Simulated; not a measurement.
# Li3WS4: one candidate of a structure search

Aim: relax a trial structure of Li3WS4 and see where it ends.

Computed with an electronic-structure code (DFT PBE, scalar-relativistic, plane waves, PAW, unless a step's input says otherwise).

**1. The system as given**

Symmetry: Im-3m, No. 229, cubic system. The conventional cell has a = 6.864 Å, b = 6.864 Å, c = 6.864 Å, α = 90.00°, β = 90.00°, γ = 90.00°. Li (site symmetry 4/mmm) has 8 S at 2.97 Å as nearest neighbours. Around W (site symmetry m-3m) lie 8 S at 2.97 Å. S (site symmetry -3m) is surrounded by 6 Li at 2.97 Å and 2 W at 2.97 Å.

Structure file:

```cif
data_structure
_symmetry_space_group_name_H-M 'P 1'
_symmetry_Int_Tables_number 1
_cell_length_a 5.9448
_cell_length_b 5.9448
_cell_length_c 5.9448
_cell_angle_alpha 109.471
_cell_angle_beta 109.471
_cell_angle_gamma 109.471
_cell_volume 161.73
loop_
_atom_site_label
_atom_site_type_symbol
_atom_site_fract_x
_atom_site_fract_y
_atom_site_fract_z
_atom_site_occupancy
Li1 Li 0.00000 0.50000 0.50000 1
Li2 Li 0.50000 0.00000 0.50000 1
Li3 Li 0.50000 0.50000 0.00000 1
W1 W 0.00000 0.00000 0.00000 1
S1 S 0.50000 0.50000 0.50000 1
S2 S 0.00000 0.00000 0.50000 1
S3 S 0.00000 0.50000 0.00000 1
S4 S 0.50000 0.00000 0.00000 1
```

Recipe of the guess: random cell by space group and Wyckoff sites (Im-3m, No. 229). The dimensions are guesses.

**2. A first look at the guess**

File input.yaml:

```yaml
crystal:
  lattice:
    - [-3.43222085, 3.43222085, 3.43222085]
    - [3.43222085, -3.43222085, 3.43222085]
    - [3.43222085, 3.43222085, -3.43222085]
  atoms:
    - { symbol: Li, position: [0.0, 0.5, 0.5] }
    - { symbol: Li, position: [0.5, 0.0, 0.5] }
    - { symbol: Li, position: [0.5, 0.5, 0.0] }
    - { symbol: W, position: [0.0, 0.0, 0.0] }
    - { symbol: S, position: [0.5, 0.5, 0.5] }
    - { symbol: S, position: [0.0, 0.0, 0.5] }
    - { symbol: S, position: [0.0, 0.5, 0.0] }
    - { symbol: S, position: [0.5, 0.0, 0.0] }
basis:
  ecutwfc: 420
kpoints:
  mp_grid: { grid: [4, 4, 4] }
hamiltonian:
  xc: pbe
scf:
  occupations: { method: gaussian, width: 0.1 }
  lower_state_search: "off"
output:
  forces: true
  stress: true
  eigenvalues: true
```

Launch:

```sh
$ dft run input.yaml --threads 1 --pin off --max-ram 2048MiB --backend cpu --events-out ev --progress --plain --runs-dir out
```

The log of the run, shortened:

```text
Warning: RAYON_NUM_THREADS=1 ignored (pool sized by the plan → 1); use --threads N
[...]
Pseudopotentials: kind: paw
Pseudopotential: Li, paw, valence charge 3, recommended cutoff 420 eV (normal), Li.paw
Pseudopotential: W, paw, valence charge 14, recommended cutoff 420 eV (normal), W.paw
Pseudopotential: S, paw, valence charge 6, recommended cutoff 420 eV (normal), S.paw
Functional definition: PBE
[...]
Crystal: 8 atoms, lattice volume = 161.728 Å³
Basis set: ecut = 420 eV, 3103 PW (Γ), exchange–correlation on 80×80×80 points (8 copies of the dense FFT grid, shifted against one another)
Bands: 32, of which v1, the nominal top of the filled ones, is band 24 counted from 1 (23 counted from 0)
Symmetry: 48 space group operations
[...]
Entropy (-TS):   -0.058000 eV (-7.250 meV/atom)
Fermi energy:    4.821476 eV
[...]
--- Forces (eV/Å), atoms counted from 1 ---
  atom   1  Li     0.00000000    -0.00000000     0.00000000
  atom   2  Li     0.00000000     0.00000000    -0.00000000
  atom   3  Li     0.00000000    -0.00000000     0.00000000
  atom   4  W     -0.00000000     0.00000000     0.00000000
  atom   5  S      0.00000000     0.00000000     0.00000000
  atom   6  S      0.00000000    -0.00000000    -0.00000000
  atom   7  S      0.00000000    -0.00000000     0.00000000
  atom   8  S      0.00000000    -0.00000000     0.00000000
[...]
--- Stress (GPa, compression-positive) ---
      -13.436305       0.000000      -0.000000
        0.000000     -13.436305      -0.000000
        0.000000      -0.000000     -13.436305
  P = ⅓ Tr σ = -13.4363 GPa (-134.363 kbar)
--- Band table (eV; the first three rows and the last of 8) ---
[...]
```

It took 3 s on 1 thread of Intel Xeon Platinum 8259CL at 2.50GHz (Skylake/Cascade Lake), shared host; peak memory 0.52 GiB.

From the probe: pressure -13.4 GPa, largest force 0.00 eV/Å, gap on this mesh none (metal). A cheap, loose relaxation comes first.

(Part 1 of 3 ends here.)
